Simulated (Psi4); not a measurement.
# [SiCl3]+ (SMILES Cl[Si+](Cl)Cl) at TPSS/cc-pVDZ (sweep point 1)

What is the vertical singlet–triplet gap of [SiCl3]+ at TPSS/cc-pVDZ (sweep point 1)? 

Program for the calculation: Psi4 1.11.

1 further run of the same task is left out (set aside as unsound or not needed).

### Step 1. The system as given

[SiCl3]+: 4 atoms, total charge +1, spin state singlet. SMILES: `Cl[Si+](Cl)Cl`. Geometry: relaxed at PBE0-D4/def2-TZVP.

Bond lengths: Cl1–Si2 1.947 Å, Si2–Cl3 1.947 Å, Si2–Cl4 1.947 Å. Angles: Cl1–Si2–Cl3 120.0°, Cl1–Si2–Cl4 120.0°, Cl3–Si2–Cl4 120.0°.

### Step 2. The energy at TPSS/cc-pVDZ (sweep point 1)

Contents of run.py:

```python
import psi4

psi4.set_memory(1600000000)
psi4.set_num_threads(1)
psi4.set_output_file('psi4.out', False)

molecule = psi4.geometry("""
1 1
Cl    -1.556000    -0.622300     0.990900
Si     0.000000    -0.000100    -0.000100
Cl     1.772000    -0.669600     0.449500
Cl    -0.216000     1.292000    -1.440300
units angstrom
symmetry c1
""")

psi4.set_options({
    'basis': 'cc-pVDZ',
    'reference': 'rks',
    'puream': True,
    'scf_type': 'pk',
    'dft_radial_points': 99,
    'dft_spherical_points': 590,
})

result = psi4.energy("tpss")
print('E =', round(result, 9))
```

On the command line:

```console
$ python run.py
```

psi4.out:

```text
Psi4 1.11 release

   => Loading Basis Set <=

    Name: CC-PVDZ
    Role: ORBITAL
    Keyword: BASIS

         ---------------------------------------------------------
                                   SCF
                              RKS Reference
                        1 Threads,   1525 MiB Core
         ---------------------------------------------------------

  ==> Geometry <==

    Molecular point group: c1
    Full point group: C1

    Geometry (in Angstrom), charge = 1, multiplicity = 1:

       Center              X                  Y                   Z               Mass
    ------------   -----------------  -----------------  -----------------  -----------------
         CL          -1.556000000000    -0.622305261697     0.990894738303    34.968852682000
         SI           0.000000000000    -0.000105261697    -0.000105261697    27.976926534650
         CL           1.772000000000    -0.669605261697     0.449494738303    34.968852682000
         CL          -0.216000000000     1.291994738303    -1.440305261697    34.968852682000

  Running in c1 symmetry.

  Rotational constants: A =      0.08479  B =      0.08479  C =      0.04239 [cm^-1]
  Rotational constants: A =   2542.00612  B =   2541.86940  C =   1270.96888 [MHz]
  Nuclear repulsion =  330.127150927455659

  Charge       = 1
  Multiplicity = 1
  Electrons    = 64
  Nalpha       = 32
  Nbeta        = 32

  ==> Algorithm <==

  SCF Algorithm Type is PK.
  DIIS enabled.
  MOM disabled.
  Fractional occupation disabled.
  Guess Type is SAD.
  Energy threshold   = 1.00e-06
  Density threshold  = 1.00e-06
  Integral threshold = 1.00e-12

  ==> Primary Basis <==

  Basis Set: CC-PVDZ
    Blend: CC-PVDZ
    Number of shells: 32
    Number of basis functions: 72
    Number of Cartesian functions: 76
    Spherical Harmonics?: true
    Max angular momentum: 2

  ==> DFT Potential <==

   => LibXC <=

    Version 7.1.2

   => Composite Functional: TPSS <=

    TPSS Meta-GGA XC Functional

    Deriv               =              1
    GGA                 =           TRUE
    Meta                =           TRUE

    Exchange Hybrid     =          FALSE
    MP2 Hybrid          =          FALSE

   => Exchange Functionals <=

    1.0000   XC_MGGA_X_TPSS

   => Correlation Functionals <=

    1.0000   XC_MGGA_C_TPSS

   => LibXC Density Thresholds  <==

    XC_MGGA_C_TPSS:  1.00E-15
    XC_MGGA_X_TPSS:  1.00E-15

   => Molecular Quadrature <=

    Radial Scheme          =       TREUTLER
    Pruning Scheme         =           NONE
    Nuclear Scheme         =       TREUTLER

    Blocking Scheme        =         OCTREE
    BS radius alpha        =              1
    Pruning alpha          =              1
    Radial Points          =             99
    Spherical Points       =            590
    Total Points           =         215144
    Total Blocks           =           1651
    Max Points             =            256
    Max Functions          =             72
    Weights Tolerance      =       1.00E-15

  ==> Integral Setup <==

  Using in-core PK algorithm.
   Calculation information:
      Number of atoms:                   4
      Number of AO shells:              32
      Number of primitives:            200
      Number of atomic orbitals:        76
      Number of basis functions:        72

      Integral cutoff                 1.00e-12
      Number of threads:                 1

  Performing in-core PK
  Using 6909012 doubles for integral storage.
  We computed 131709 shell quartets total.
  Whereas there are 139656 unique shell quartets.

  ==> DiskJK: Disk-Based J/K Matrices <==

    J tasked:                  Yes
    K tasked:                   No
    wK tasked:                  No
    Memory [MiB]:              205
    Schwarz Cutoff:          1E-12

  Cached 50.0% of DFT collocation blocks in 0.490 [GiB].

  Minimum eigenvalue in the overlap matrix is 1.7098366236E-02.
  Reciprocal condition number of the overlap matrix is 5.2860258137E-03.
    Using symmetric orthogonalization.

  ==> Pre-Iterations <==

  SCF Guess: Superposition of Atomic Densities via on-the-fly atomic UHF (no occupation information).

   -------------------------
    Irrep   Nso     Nmo
   -------------------------
     A         72      72
   -------------------------
    Total      72      72
   -------------------------

  ==> Iterations <==

                        Total Energy        Delta E     RMS |[F,P]|

   @RKS iter SAD: -1670.57430418457329   -1.67057e+03   0.00000e+00
   @RKS iter   1: -1669.95879060107541    6.15514e-01   3.14145e-03 ADIIS/DIIS
   @RKS iter   2: -1669.95559688049752    3.19372e-03   3.18955e-03 ADIIS/DIIS
   @RKS iter   3: -1669.98167660046738   -2.60797e-02   1.08150e-03 ADIIS/DIIS
   @RKS iter   4: -1669.98544075960831   -3.76416e-03   9.34668e-05 DIIS
   @RKS iter   5: -1669.98546825115181   -2.74915e-05   2.48429e-06 DIIS
   @RKS iter   6: -1669.98546826621828   -1.50665e-08   4.12245e-07 DIIS
  Energy and wave function converged.

  ==> Post-Iterations <==

   Electrons on quadrature grid:
      Ntotal   =   64.0000001483 ; deviation = 1.483e-07

    Orbital Energies [Eh]
    ---------------------

    Doubly Occupied:

       1A   -101.261739     2A   -101.261737     3A   -101.261734
       4A    -66.070700     5A     -9.502394     6A     -9.502391
       7A     -9.502379     8A     -7.280687     9A     -7.280684
      10A     -7.280681    11A     -7.273419    12A     -7.273417
      13A     -7.273414    14A     -7.271356    15A     -7.271354
      16A     -7.271351    17A     -5.484394    18A     -3.862399
      19A     -3.858753    20A     -3.858752    21A     -1.062763
      22A     -1.025338    23A     -1.025335    24A     -0.727527
      25A     -0.637529    26A     -0.637526    27A     -0.590025
      28A     -0.554549    29A     -0.554548    30A     -0.545695
      31A     -0.545692    32A     -0.521231

    Virtual:

      33A     -0.335279    34A     -0.314610    35A     -0.175616
      36A     -0.175605    37A     -0.050145    38A      0.008461
      39A      0.008464    40A      0.013470    41A      0.013472
      42A      0.064828    43A      0.099028    44A      0.099033
      45A      0.133834    46A      0.308443    47A      0.308447
      48A      0.313116    49A      0.322784    50A      0.322789
      51A      0.352408    52A      0.366402    53A      0.414955
      54A      0.414958    55A      0.435327    56A      0.435328
      57A      0.437554    58A      0.466473    59A      0.479883
      60A      0.479898    61A      0.501639    62A      0.554601
      63A      0.558188    64A      0.569115    65A      0.569129
      66A      0.645357    67A      0.645366    68A      0.866075
      69A      0.866083    70A      1.038506    71A      1.052688
      72A      1.052691

    Final Occupation by Irrep:
              A
    DOCC [    32 ]
    NA   [    32 ]
    NB   [    32 ]

  @RKS Final Energy: -1669.98546826621828

   => Energetics <=

    Nuclear Repulsion Energy =            330.1271509274556593
    One-Electron Energy =               -2949.7279893291165536
    Two-Electron Energy =                1055.1837399280207137
    DFT Exchange-Correlation Energy =    -105.5683697925780677
    Empirical Dispersion Energy =           0.0000000000000000
    VV10 Nonlocal Energy =                  0.0000000000000000
    Total Energy =                      -1669.9854682662182768

Computation Completed

Properties will be evaluated at   0.000000,   0.000000,   0.000000 [a0]

Properties computed using the SCF density matrix

 Multipole Moments:

 ------------------------------------------------------------------------------------
     Multipole            Electronic (a.u.)      Nuclear  (a.u.)        Total (a.u.)
 ------------------------------------------------------------------------------------

 L = 1.  Multiply by 2.5417464519 to convert [e a0] to [Debye]
 Dipole X            :          0.0000101            0.0000000            0.0000101
 Dipole Y            :         -0.0000628           -0.0000794           -0.0001422
 Dipole Z            :         -0.0000757           -0.0000794           -0.0001551
 Magnitude           :                                                    0.0002107

 ------------------------------------------------------------------------------------

	total time  =         41 seconds =       0.68 minutes
```

Standard output:

```text
E = -1669.985468266
```

It took 43 s on 1 thread of AMD EPYC 7R43 (Zen 3), shared host; peak memory 0.84 GiB.

(Part 1 of 2 ends here.)
